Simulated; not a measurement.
# Sc3NiC4: one candidate structure

Where does Sc3NiC4 go from the start given, VCu3S4 type (P-43m, No. 215)?

Method: DFT PBEsol, scalar-relativistic, plane waves, PAW.

## Step 1: The structure to begin with

Symmetry: P-43m, No. 215, cubic system. The conventional cell has a = 4.577 Å, b = 4.577 Å, c = 4.577 Å, α = 90.00°, β = 90.00°, γ = 90.00°. Around Sc (site symmetry -42m) lie 4 C at 1.95 Å. Ni (site symmetry -43m) has 4 C at 1.86 Å in its first shell of neighbours. Around C (site symmetry 3m) lie 1 Ni at 1.86 Å and 3 Sc at 1.95 Å.

Structure file:

```xyz
8
Lattice="4.5768 0.0000 0.0000 0.0000 4.5768 0.0000 0.0000 0.0000 4.5768" Properties=species:S:1:pos:R:3 pbc="T T T"
Sc    2.2884    0.0000    0.0000
Sc    0.0000    2.2884    0.0000
Sc    0.0000    0.0000    2.2884
Ni    0.0000    0.0000    0.0000
C     1.0755    1.0755    1.0755
C     1.0755    3.5012    3.5012
C     3.5012    3.5012    1.0755
C     3.5012    1.0755    3.5012
```

## Step 2: Quick check of gap, pressure and forces

input.yaml reads:

```yaml
crystal:
  lattice:
    - [4.576765828, 0.0, 0.0]
    - [0.0, 4.576765828, 0.0]
    - [0.0, 0.0, 4.576765828]
  atoms:
    - { symbol: Sc, position: [0.5, 0.0, 0.0] }
    - { symbol: Sc, position: [0.0, 0.5, 0.0] }
    - { symbol: Sc, position: [0.0, 0.0, 0.5] }
    - { symbol: Ni, position: [0.0, 0.0, 0.0], spin: 2.0 }
    - { symbol: C, position: [0.235, 0.235, 0.235] }
    - { symbol: C, position: [0.235, 0.765, 0.765] }
    - { symbol: C, position: [0.765, 0.765, 0.235] }
    - { symbol: C, position: [0.765, 0.235, 0.765] }
basis:
  ecutwfc: 420
kpoints:
  mp_grid: { grid: [4, 4, 4] }
hamiltonian:
  xc: pbesol
scf:
  occupations: { method: gaussian, width: 0.1 }
  lower_state_search: "off"
output:
  forces: true
  stress: true
  eigenvalues: true
  populations: true
magnetization:
  spin_polarized: true
```

Launch:

```sh
> dft run input.yaml --threads 1 --pin off --max-ram 2560MiB --backend cpu --events-out ev --progress --plain --runs-dir out
```

Standard output, shortened:

```text
Warning: RAYON_NUM_THREADS=1 ignored (pool sized by the plan → 1); use --threads N
[...]
Pseudopotentials: kind: paw
Pseudopotential: Sc, paw, valence charge 11, recommended cutoff 420 eV (normal), Sc.paw
Pseudopotential: Ni, paw, valence charge 18, recommended cutoff 420 eV (normal), Ni.paw
Pseudopotential: C, paw, valence charge 4, recommended cutoff 420 eV (normal), C.paw
Functional definition: PBEsol
[...]
Crystal: 8 atoms, lattice volume = 95.869 Å³
Basis set: ecut = 420 eV, 1863 PW (Γ), exchange–correlation on 64×64×64 points (8 copies of the dense FFT grid, shifted against one another)
Bands: 43, of which v1, the nominal top of the filled ones, is band 34 counted from 1 (33 counted from 0)
[...]
  atom   6  C      0.81431232    -0.81431232    -0.81431232
  atom   7  C     -0.81431232    -0.81431232     0.81431232
  atom   8  C     -0.81431232     0.81431232    -0.81431232
[...]
--- Stress (GPa, compression-positive) ---
       69.946855       0.000000      -0.000000
        0.000000      69.946855       0.000000
        0.000000       0.000000      69.946855
  P = ⅓ Tr σ = 69.9469 GPa (699.469 kbar)
--- Band table (eV; the first three rows and the last of 20) ---
[...]
--- Löwdin populations: 8 sites ---
  site symbol       q [e]    m [muB]
     0     Sc     10.5604     0.2674
     1     Sc     10.5604     0.2674
     2     Sc     10.5604     0.2674
     3     Ni     17.0975     0.3000
     4      C      4.4941     0.5655
     5      C      4.4941     0.5655
     6      C      4.4941     0.5655
     7      C      4.4941     0.5655
  spilling = 0.003656 (of n_electrons = 67.000000)
```

Wall time 16 s (1 thread of Arm Neoverse V1, shared host); peak memory 0.36 GiB.

Per atom:

| atom | moment in the atom's sphere (μB) | Löwdin electrons |
| --- | --- | --- |
| Sc1 | 0.15 | 10.56 |
| Sc2 | 0.15 | 10.56 |
| Sc3 | 0.15 | 10.56 |
| Ni4 | 0.34 | 17.10 |
| C5 | 0.36 | 4.49 |
| C6 | 0.36 | 4.49 |
| C7 | 0.36 | 4.49 |
| C8 | 0.36 | 4.49 |

The Löwdin counts miss 0.24 of the 67 electrons, which the atomic orbitals do not span, so they are no charges.

The probe gives pressure 69.9 GPa, largest force 1.41 eV/Å, gap on this mesh none (metal). With stress or forces this large, a rough relaxation on a coarse mesh goes ahead of the careful one.

## Step 3: A loose first relaxation

input.yaml reads:

```yaml
crystal:
  lattice:
    - [4.576765828, 0.0, 0.0]
    - [0.0, 4.576765828, 0.0]
    - [0.0, 0.0, 4.576765828]
  atoms:
    - { symbol: Sc, position: [0.5, 0.0, 0.0], spin: 0.16 }
    - { symbol: Sc, position: [0.0, 0.5, 0.0], spin: 0.16 }
    - { symbol: Sc, position: [0.0, 0.0, 0.5], spin: 0.16 }
    - { symbol: Ni, position: [0.0, 0.0, 0.0], spin: 0.37 }
    - { symbol: C, position: [0.235, 0.235, 0.235], spin: 0.4 }
    - { symbol: C, position: [0.235, 0.765, 0.765], spin: 0.4 }
    - { symbol: C, position: [0.765, 0.765, 0.235], spin: 0.4 }
    - { symbol: C, position: [0.765, 0.235, 0.765], spin: 0.4 }
basis:
  ecutwfc: 420
kpoints:
  mp_grid: { grid: [4, 4, 4] }
hamiltonian:
  xc: pbesol
scf:
  occupations: { method: gaussian, width: 0.1 }
  lower_state_search: "off"
output:
  forces: true
  stress: true
  eigenvalues: true
  populations: true
magnetization:
  spin_polarized: true
relax:
  adjacent_minimum: "off"
  f_tol: 0.04
  max_steps: 70
  cell: { stress_tol: 0.4 }
```

Launch:

```sh
> dft run input.yaml --threads 1 --pin off --max-ram 2560MiB --backend cpu --events-out ev --progress --plain --runs-dir out
```

Standard output:

```text
Warning: RAYON_NUM_THREADS=1 ignored (pool sized by the plan → 1); use --threads N
Engine: dft, aarch64-unknown-linux-gnu
[... 5 set-up lines as earlier in the session ...]
  exchange = pbesol_x
  correlation = pbesol_c
Crystal: 8 atoms, lattice volume = 95.869 Å³
Basis set: ecut = 420 eV, 1863 PW (Γ), exchange–correlation on 64×64×64 points (8 copies of the dense FFT grid, shifted against one another)
Bands: 43, of which v1, the nominal top of the filled ones, is band 34 counted from 1 (33 counted from 0)
Symmetry: 24 space group operations
Space group: P-43m (ITA 215), of the structure as read, at distance tolerance 4.6e-5 Å
Magnetic group: BNS 215.70 (UNI 1572), of the structure as read, at distance tolerance 4.6e-5 Å
k-points: 10 of 64 (time reversal used)
Non-local potential: Sc, projectors of the file, l = 0: 3, l = 1: 2, l = 2: 3, l = 3: 1
Non-local potential: Ni, projectors of the file, l = 0: 3, l = 1: 2, l = 2: 3, l = 3: 1
Non-local potential: C, projectors of the file, l = 0: 2, l = 1: 2, l = 2: 1
PAW form: soft (Blöchl's): semilocal exchange-correlation on the pseudo side does not see the compensation charge
PAW frozen core: Sc, regenerated for the run's functional, and the local potential with it (the file was generated under x = pbe(κ = 0.804, μ = 0.2195149727645171), c = pbe(β = 0.06672455060314922))
PAW frozen core: Ni, regenerated for the run's functional, and the local potential with it (the file was generated under x = pbe(κ = 0.804, μ = 0.2195149727645171), c = pbe(β = 0.06672455060314922))
PAW frozen core: C, regenerated for the run's functional, and the local potential with it (the file was generated under x = pbe(κ = 0.804, μ = 0.2195149727645171), c = pbe(β = 0.06672455060314922))
PAW one-centre angular grid: Sc, 590 points (default); XC on 64 Gauss nodes
PAW one-centre angular grid: Ni, 590 points (default); XC on 64 Gauss nodes
PAW one-centre angular grid: C, 110 points (default); XC on 64 Gauss nodes
Initial density: superposition of atomic densities (chi_scale 0.1, normalization cell, long waves kept (reshape's long-wave potential 0.00 eV rms))
Starting moments: Σ|m| = 2.45 μB on 8 of 8 sites
Initial wavefunctions: pseudopotential atomic-orbital guess
Functional: x = pbesol(κ = 0.804, μ = 0.12345679012345678), c = pbesol(β = 0.046)
SCF iter   1: F=—  HF=-13115.034036 eV  |F-HF|=—  |Δ(HF+E_count)|=         —  Δρ=9.17e-2 (↑9.17e-2 ↓8.51e-2)  dr2=2.61e1  dr2_m=8.55e-2  M=1.529 μB ∫|m|=1.533 μB  β_m=0.30  ethr=3.10e-3  ⟨swp⟩=5.6  Hψ=3097  notcnv=0  defer=4
preconditioner: auto → Kerker (q_TF=auto, 2.570 Å⁻¹)  [metal: Δε(μ)=0.035 eV  Ē_g=14.785 eV  σ=0.100 eV  W_gap=0.19  n_scr=26 (ndim 8)  ℏωp=27.6 eV  f_vac=0.000  D(μ)=8.02/eV (n_scr^D=92)]
spin=Collinear: Kerker preconditioning applied to the charge; magnetization (m = ρ↑ − ρ↓) channel mixes plain (no charge-response kernel on spin).
SCF iter   2: F=—  HF=-13113.805602 eV  |F-HF|=—  |Δ(HF+E_count)|=    1.23e0  Δρ=7.91e-2 (↑6.86e-2 ↓7.91e-2)  dr2=2.18e1  dr2_m=1.07e-1  M=2.575 μB ∫|m|=2.575 μB  β_m=0.30  ethr=3.10e-3  ⟨swp⟩=3.1  Hψ=2098  notcnv=0  defer=52
SCF iter   3: F=—  HF=-13111.778115 eV  |F-HF|=—  |Δ(HF+E_count)|=    2.03e0  Δρ=2.95e-2 (↑2.95e-2 ↓2.29e-2)  dr2=5.51e0  dr2_m=4.00e-2  M=2.533 μB ∫|m|=2.533 μB  β_m=0.30  ethr=3.10e-3  ⟨swp⟩=2.8  Hψ=1865  notcnv=0  defer=46
SCF iter   4: F=—  HF=-13110.125739 eV  |F-HF|=—  |Δ(HF+E_count)|=    1.65e0  Δρ=1.80e-2 (↑1.60e-2 ↓1.80e-2)  dr2=8.31e-1  dr2_m=2.04e-2  M=2.611 μB ∫|m|=2.611 μB  β_m=0.30  ethr=3.10e-3  ⟨swp⟩=3.0  Hψ=1624  notcnv=0  defer=46
SCF iter   5: F=—  HF=-13110.077583 eV  |F-HF|=—  |Δ(HF+E_count)|=   4.82e-2  Δρ=2.49e-2 (↑2.35e-2 ↓2.49e-2)  dr2=2.04e0  dr2_m=2.30e-2  M=2.872 μB ∫|m|=2.872 μB  β_m=0.30  ethr=1.24e-3  ⟨swp⟩=2.4  Hψ=1635  notcnv=0  defer=46
SCF iter   6: F=—  HF=-13109.924783 eV  |F-HF|=—  |Δ(HF+E_count)|=   1.53e-1  Δρ=1.25e-2 (↑1.09e-2 ↓1.25e-2)  dr2=3.87e-1  dr2_m=1.35e-2  M=2.735 μB ∫|m|=2.735 μB  β_m=1.00  ethr=1.24e-3  ⟨swp⟩=2.3  Hψ=1388  notcnv=0  defer=40
SCF iter   7: F=—  HF=-13109.937002 eV  |F-HF|=—  |Δ(HF+E_count)|=   1.22e-2  Δρ=6.81e-3 (↑4.89e-3 ↓6.81e-3)  dr2=9.93e-2  dr2_m=7.25e-3  M=2.942 μB ∫|m|=2.944 μB  β_m=1.00  ethr=5.78e-4  ⟨swp⟩=2.0  Hψ=999  notcnv=0  defer=40
SCF iter   8: F=—  HF=-13109.938606 eV  |F-HF|=—  |Δ(HF+E_count)|=   1.60e-3  Δρ=2.80e-3 (↑2.30e-3 ↓2.80e-3)  dr2=9.49e-3  dr2_m=3.52e-3  M=3.111 μB ∫|m|=3.115 μB  β_m=1.00  ethr=1.48e-4  ⟨swp⟩=1.0  Hψ=820  notcnv=0  defer=40
SCF iter   9: F=—  HF=-13109.943795 eV  |F-HF|=—  |Δ(HF+E_count)|=   5.19e-3  Δρ=3.23e-3 (↑3.23e-3 ↓2.72e-3)  dr2=2.21e-2  dr2_m=1.56e-3  M=3.239 μB ∫|m|=3.244 μB  β_m=1.00  ethr=1.42e-5  ⟨swp⟩=2.0  Hψ=1134  notcnv=0  defer=40
SCF iter  10: F=—  HF=-13109.947312 eV  |F-HF|=—  |Δ(HF+E_count)|=   3.52e-3  Δρ=2.20e-3 (↑2.20e-3 ↓1.52e-3)  dr2=1.06e-2  dr2_m=5.63e-4  M=3.298 μB ∫|m|=3.303 μB  β_m=1.00  ethr=1.42e-5  ⟨swp⟩=1.5  Hψ=979  notcnv=0  defer=40
SCF iter  11: F=—  HF=-13109.948101 eV  |F-HF|=—  |Δ(HF+E_count)|=   7.89e-4  Δρ=5.21e-4 (↑5.20e-4 ↓5.21e-4)  dr2=1.43e-4  dr2_m=2.04e-4  M=3.318 μB ∫|m|=3.324 μB  β_m=0.30  ethr=1.42e-5  ⟨swp⟩=1.6  Hψ=841  notcnv=0  defer=40
Mixer restart at iter 11: flushing history
spin-set hold released at iteration 11 (site moments contracting): the magnetisation degrees of freedom join the quasi-Newton model from the next iteration; the mixer history was flushed
SCF iter  12: F=—  HF=-13109.949354 eV  |F-HF|=—  |Δ(HF+E_count)|=   1.25e-3  Δρ=6.84e-4 (↑6.84e-4 ↓5.05e-4)  dr2=1.65e-4  dr2_m=2.86e-4  M=3.328 μB ∫|m|=3.334 μB  β_m=0.56  ethr=2.14e-7  ⟨swp⟩=2.0  Hψ=1517  notcnv=0  defer=40
SCF iter  13: F=—  HF=-13109.951615 eV  |F-HF|=—  |Δ(HF+E_count)|=   2.26e-3  Δρ=2.34e-3 (↑1.23e-3 ↓2.34e-3)  dr2=8.83e-3  dr2_m=2.83e-4  M=3.346 μB ∫|m|=3.354 μB  β_m=0.25  ethr=2.14e-7  ⟨swp⟩=3.0  Hψ=1600  notcnv=0  defer=40  recentre
SCF iter  14: F=—  HF=-13109.950733 eV  |F-HF|=—  |Δ(HF+E_count)|=   8.83e-4  Δρ=5.95e-4 (↑4.46e-4 ↓5.95e-4)  dr2=2.92e-5  dr2_m=2.32e-4  M=3.349 μB ∫|m|=3.356 μB  β_m=0.56  ethr=2.14e-7  ⟨swp⟩=2.8  Hψ=1644  notcnv=0  defer=40
SCF iter  15: F=—  HF=-13109.950990 eV  |F-HF|=—  |Δ(HF+E_count)|=   2.57e-4  Δρ=2.08e-4 (↑2.08e-4 ↓1.98e-4)  dr2=1.10e-4  dr2_m=8.49e-7  M=3.372 μB ∫|m|=3.381 μB  β_m=0.60  ethr=4.35e-8  ⟨swp⟩=2.9  Hψ=1688  notcnv=0  defer=40
SCF iter  16: F=—  HF=-13109.950984 eV  |F-HF|=—  |Δ(HF+E_count)|=   5.29e-6  Δρ=6.89e-5 (↑6.73e-5 ↓6.89e-5)  dr2=1.22e-5  dr2_m=2.03e-7  M=3.372 μB ∫|m|=3.380 μB  β_m=0.80  ethr=4.35e-8  ⟨swp⟩=2.0  Hψ=1024  notcnv=0  defer=40
SCF iter  17: F=—  HF=-13109.950984 eV  |F-HF|=—  |Δ(HF+E_count)|=   5.17e-7  Δρ=3.31e-6 (↑3.31e-6 ↓2.53e-6)  dr2=1.37e-8  dr2_m=5.37e-9  M=3.371 μB ∫|m|=3.380 μB  β_m=0.77  ethr=1.82e-8  ⟨swp⟩=1.9  Hψ=860  notcnv=0  defer=40
SCF iter  18: F=-13109.950984 eV  HF=-13109.950984 eV  |F-HF|=7.22e-8  |Δ(HF+E_count)|=   1.54e-8  Δρ=6.43e-6 (↑4.89e-6 ↓6.43e-6)  dr2=9.06e-8  dr2_m=2.50e-9  M=3.371 μB ∫|m|=3.380 μB  ethr=2.04e-11  ⟨swp⟩=8.4  Hψ=3558  notcnv=0
SCF 1 converged in 18 iterations: F = -13109.950984 eV  dr2 = 9.06e-8
relax step   1: F+E_penalty+E_count = -13109.95098369 eV  Δ(F+E_penalty+E_count) = +0.000e0 eV  max|allowed force component| = 8.143e-1 eV/Å  Δτ_max = 0.0000 Å  P = +69.947 GPa  Ω = 95.869 Å³  (18 SCF iters, dr2 threshold 1.00e-7 eV, accepted)
[... from here on, the SCF cycles and remarks between the steps are left out ...]
relax step   2: F+E_penalty+E_count = -13114.68651302 eV  Δ(F+E_penalty+E_count) = -4.736e0 eV  max|allowed force component| = 1.745e-1 eV/Å  Δτ_max = 0.0602 Å  P = +36.777 GPa  Ω = 110.904 Å³  energy of the carried Pulay correction = -2.249e-2 eV  (12 SCF iters, dr2 threshold 8.00e-7 eV, accepted)
relax step   3: F+E_penalty+E_count = -13117.62998339 eV  Δ(F+E_penalty+E_count) = -2.943e0 eV  max|allowed force component| = 8.304e-1 eV/Å  Δτ_max = 0.0847 Å  P = +16.125 GPa  Ω = 127.197 Å³  energy of the carried Pulay correction = -4.347e-2 eV  (16 SCF iters, dr2 threshold 8.00e-7 eV, accepted)
relax step   4: F+E_penalty+E_count = -13119.31753317 eV  Δ(F+E_penalty+E_count) = -1.688e0 eV  max|allowed force component| = 3.546e-1 eV/Å  Δτ_max = 0.1335 Å  P = +3.461 GPa  Ω = 144.890 Å³  energy of the carried Pulay correction = -6.311e-2 eV  (13 SCF iters, dr2 threshold 8.00e-7 eV, accepted)
relax step   5: F+E_penalty+E_count = -13119.43066315 eV  Δ(F+E_penalty+E_count) = -1.131e-1 eV  max|allowed force component| = 2.498e-1 eV/Å  Δτ_max = 0.0666 Å  P = +0.060 GPa  Ω = 152.695 Å³  energy of the carried Pulay correction = -7.091e-2 eV  (10 SCF iters, dr2 threshold 8.00e-7 eV, accepted)
relax step   6: F+E_penalty+E_count = -13119.45023875 eV  Δ(F+E_penalty+E_count) = -1.958e-2 eV  max|allowed force component| = 3.442e-2 eV/Å  Δτ_max = 0.0211 Å  P = -0.226 GPa  Ω = 151.588 Å³  energy of the carried Pulay correction = -6.983e-2 eV  (10 SCF iters, dr2 threshold 8.00e-7 eV, accepted)
relax step   7: F+E_penalty+E_count = -13120.12864462 eV  Δ(F+E_penalty+E_count) = -6.784e-1 eV  max|allowed force component| = 1.461e-2 eV/Å  Δτ_max = 0.0000 Å  P = +4.808 GPa  Ω = 151.588 Å³  stress off target by 4.81e0 GPa  SCF on the basis re-selected at this cell (its energy is not comparable with the rows above)  (11 SCF iters)
relax step   8: F+E_penalty+E_count = -13120.25804624 eV  Δ(F+E_penalty+E_count) = -1.294e-1 eV  max|allowed force component| = 1.040e-2 eV/Å  Δτ_max = 0.0329 Å  P = -0.649 GPa  Ω = 163.204 Å³  energy of the carried Pulay correction = -1.454e-2 eV  (12 SCF iters, dr2 threshold 8.00e-7 eV, accepted)
relax step   9: F+E_penalty+E_count = -13120.26352170 eV  Δ(F+E_penalty+E_count) = -5.475e-3 eV  max|allowed force component| = 7.781e-4 eV/Å  Δτ_max = 0.0037 Å  P = +0.087 GPa  Ω = 161.510 Å³  energy of the carried Pulay correction = -1.191e-2 eV  (9 SCF iters, dr2 threshold 8.00e-7 eV, accepted)
relax step  10: F+E_penalty+E_count = -13120.27572207 eV  Δ(F+E_penalty+E_count) = -1.220e-2 eV  max|allowed force component| = 8.566e-5 eV/Å  Δτ_max = 0.0000 Å  P = +0.092 GPa  Ω = 161.510 Å³  stress off target by 9.22e-2 GPa  SCF on the basis re-selected at this cell (its energy is not comparable with the rows above)  (9 SCF iters)
basis re-selected at this cell: Δ(F+E_penalty+E_count) = -1.220e-2 eV, ΔP = +0.005 GPa vs the last step (what re-selecting the basis moved, of the pressure what is left beyond the Pulay correction that the steps carried, after the strain that the cell walked since its last selection, with what the two solves' SCF thresholds leave and, on support functions, any second-order correction that the steps lacked; it is no measure of the basis error at this ecutwfc). The dense FFT grid was sized anew with the basis: this SCF ran on 40×40×40 points, the steps before it on 36×36×36, so part of this shift can come from that change (see relax.cell in the input reference). This SCF's stress stands 9.22e-2 GPa from its target on what of the cell is left free (relax.cell.stress_tol is 4.00e-1 GPa) and its largest allowed force component is 8.57e-5 eV/Å (relax.f_tol is 4.00e-2 eV/Å): within both
SCF converged after 9 iterations
Magnetization: -0.0000 μB (33.5000 up, 33.5000 down)
Absolute magnetization: 0.0000 μB (∫|ρ↑−ρ↓|, with the PAW one-centre terms)
Spin contamination: 0.0000 ħ² per cell (⟨S²⟩ above its minimum at these occupations)
Per-site moments (μB) at R_I (Å): [(-4.25075717293934e-9, 0.9217565434457916), (-4.2507570275592656e-9, 0.9217565434457916), (-4.250757098479334e-9, 0.9217565434457916), (-2.3326398140672268e-8, 0.7410653386386542), (-3.4300492980279997e-9, 0.7410653386386551), (-3.430049273260981e-9, 0.7410653386386542), (-3.430049298027996e-9, 0.7410653386386543), (-3.430049273260981e-9, 0.7410653386386542)]
Free energy (F): -13120.275722 eV
Harris-Foulkes:  -13120.275722 eV  (|F-HF|=1.23e-9)
Internal energy: -13120.248498 eV  (E = F + TS)
E sigma→0 (E₀):  -13120.262110 eV
Entropy (-TS):   -0.027224 eV (-3.403 meV/atom)
Fermi energy:    5.298118 eV
--- Per-component energies (eV) ---
  E_band       = -1181.046655
  E_kinetic    = 1409.439033
  E_local      = -11459.075127  (includes V_loc(G=0)·N_el)
  E_nonlocal   = 980.929694
  E_hartree    = 4745.145829
  E_xc         = -583.907288
  E_vxc        = -730.284146  (∫ρ·V_xc dr)
  E_paw        = -4757.064870  (= ΣΔE_a)
  E_vpaw       = -872.348570  (= ΣTr[D̂ρ^β])
  E_aug_tail   = 0.000454  (compensation charges beyond the density's cutoff)
  E_ewald      = -3456.384989
  E_core_change = 0.668766  (= ΣΔE_core)
  E_smearing   = -0.027224  (= −TS)
  E_closure    = -0.000000  (closes the sum)
  Σ components = -13120.275722   (vs F -13120.275722, Δ=0.00e0)
--- Forces (eV/Å), atoms counted from 1 ---
  atom   1  Sc     0.00000000     0.00000000    -0.00000000
  atom   2  Sc     0.00000000    -0.00000000    -0.00000000
  atom   3  Sc    -0.00000000    -0.00000000     0.00000000
  atom   4  Ni     0.00000000    -0.00000000     0.00000000
  atom   5  C     -0.00008566    -0.00008566    -0.00008566
  atom   6  C     -0.00008566     0.00008566     0.00008566
  atom   7  C      0.00008566     0.00008566    -0.00008566
  atom   8  C      0.00008566    -0.00008566     0.00008566
  max |Σ_I F_I| component: 2.52e-17 eV/Å
--- Stress (GPa, compression-positive) ---
        0.092213       0.000000       0.000000
        0.000000       0.092213      -0.000000
        0.000000      -0.000000       0.092213
  P = ⅓ Tr σ = 0.0922 GPa (0.922 kbar)
--- Band table (eV; the first three rows and the last of 20) ---
  k-point 0 ↑: bands = ["-99.8566", "-60.3776", "-60.3776", "-60.3776", "-43.2108", "-43.2016", "-43.2016", "-22.0358", "-22.0358", "-22.0358", "-22.0020", "-22.0020", "-22.0020", "-21.9283", "-21.9283", "-21.9283", "-5.9439", "-3.8360", "-3.8360", "-3.8360", "0.2573", "0.2573", "1.0372", "1.0372", "1.0372", "1.8225", "3.2963", "3.2963", "3.2963", "4.2838", "4.2838", "4.9342", "4.9342", "4.9342", "6.2704", "6.2704", "6.2704", "7.9545", "7.9545", "7.9956", "7.9956", "7.9956", "8.4783"]
[... 3 lines left out ...]
--- Relaxed structure (8 steps of the walk, 8 accepted, 2 SCFs on fresh bases) ---
  F+E_penalty+E_count = -13120.27572207 eV   max|allowed force component| = 8.566e-5 eV/Å   (the final SCF, on the basis selected at the relaxed cell)
  cell:  # Å, volume = 161.5097 Å³
    - [5.4458561398206164, 4.8148248609680896e-33, -3.317213688553615e-33]
    - [4.365441207277735e-33, 5.4458561398206164, -5.135812955524048e-34]
    - [8.556345243131993e-34, 5.135813414819243e-34, 5.4458561398206164]
  atoms:
    - { symbol: Sc, position: [0.5000000000000001, -5.6854235321502025e-19, -5.685423532150207e-19] }
    - { symbol: Sc, position: [-1.8951411773834082e-19, 0.5000000000000001, -5.685423532150202e-19] }
    - { symbol: Sc, position: [-1.8951411773834082e-19, -5.685423532150201e-19, 0.5000000000000001] }
    - { symbol: Ni, position: [-1.8951411773834056e-19, -5.6854235321502025e-19, -5.685423532150203e-19] }
    - { symbol: C, position: [0.19046086653115607, 0.19046086653115607, 0.19046086653115607] }
    - { symbol: C, position: [0.19046086653115607, 0.8095391334688442, 0.8095391334688442] }
    - { symbol: C, position: [0.8095391334688442, 0.8095391334688442, 0.19046086653115607] }
    - { symbol: C, position: [0.8095391334688442, 0.19046086653115607, 0.8095391334688442] }
--- Löwdin populations: 8 sites ---
  site symbol       q [e]    m [muB]
     0     Sc     10.0837    -0.0000
     1     Sc     10.0837    -0.0000
     2     Sc     10.0837    -0.0000
     3     Ni     17.0369    -0.0000
     4      C      4.8561    -0.0000
     5      C      4.8561    -0.0000
     6      C      4.8561    -0.0000
     7      C      4.8561    -0.0000
  spilling = 0.004294 (of n_electrons = 67.000000)
```

Wall time 2.4 min (1 thread of Arm Neoverse V1, shared host); peak memory 0.44 GiB.

Step by step:

| step | energy from step 1 (eV/cell) | largest force component (eV/Å) | pressure (GPa) | volume (Å³) |
| --- | --- | --- | --- | --- |
| 1 | 0.0000 | 0.8143 | 69.95 | 95.87 |
| 2 | -4.7355 | 0.1745 | 36.78 | 110.90 |
| 3 | -7.6790 | 0.8304 | 16.12 | 127.20 |
| 4 | -9.3665 | 0.3546 | 3.46 | 144.89 |
| 5 | -9.4797 | 0.2498 | 0.06 | 152.70 |
| 6 | -9.4993 | 0.0344 | -0.23 | 151.59 |
| 7 | -10.1777 | 0.0146 | 4.81 | 151.59 |
| 8 | -10.3071 | 0.0104 | -0.65 | 163.20 |
| 9 | -10.3125 | 0.0008 | 0.09 | 161.51 |
| 10 | -10.3247 | 0.0001 | 0.09 | 161.51 |

Step 1 is the start. Steps 7, 10 each repeat the geometry before them on a plane-wave basis chosen anew, so the energy can jump there without any move.

|  | before | after | change |
| --- | --- | --- | --- |
| a (Å) | 4.577 | 5.446 | +19.0 % |
| b (Å) | 4.577 | 5.446 | +19.0 % |
| c (Å) | 4.577 | 5.446 | +19.0 % |
| volume (Å³/atom) | 11.98 | 20.19 | +68.5 % |
| shortest distance (Å) | 1.863 | 1.797 | -3.6 % |
| space group (0.01 Å) | P-43m | P-43m | same |

Forces and stress were held to the start's 24 operations: a distortion of lower symmetry was not tested.

Per atom:

| atom | Löwdin electrons |
| --- | --- |
| Sc1 | 10.08 |
| Sc2 | 10.08 |
| Sc3 | 10.08 |
| Ni4 | 17.04 |
| C5 | 4.86 |
| C6 | 4.86 |
| C7 | 4.86 |
| C8 | 4.86 |

The Löwdin counts miss 0.29 of the 67 electrons, which the atomic orbitals do not span, so they are no charges.

[end of part 1 of 2]
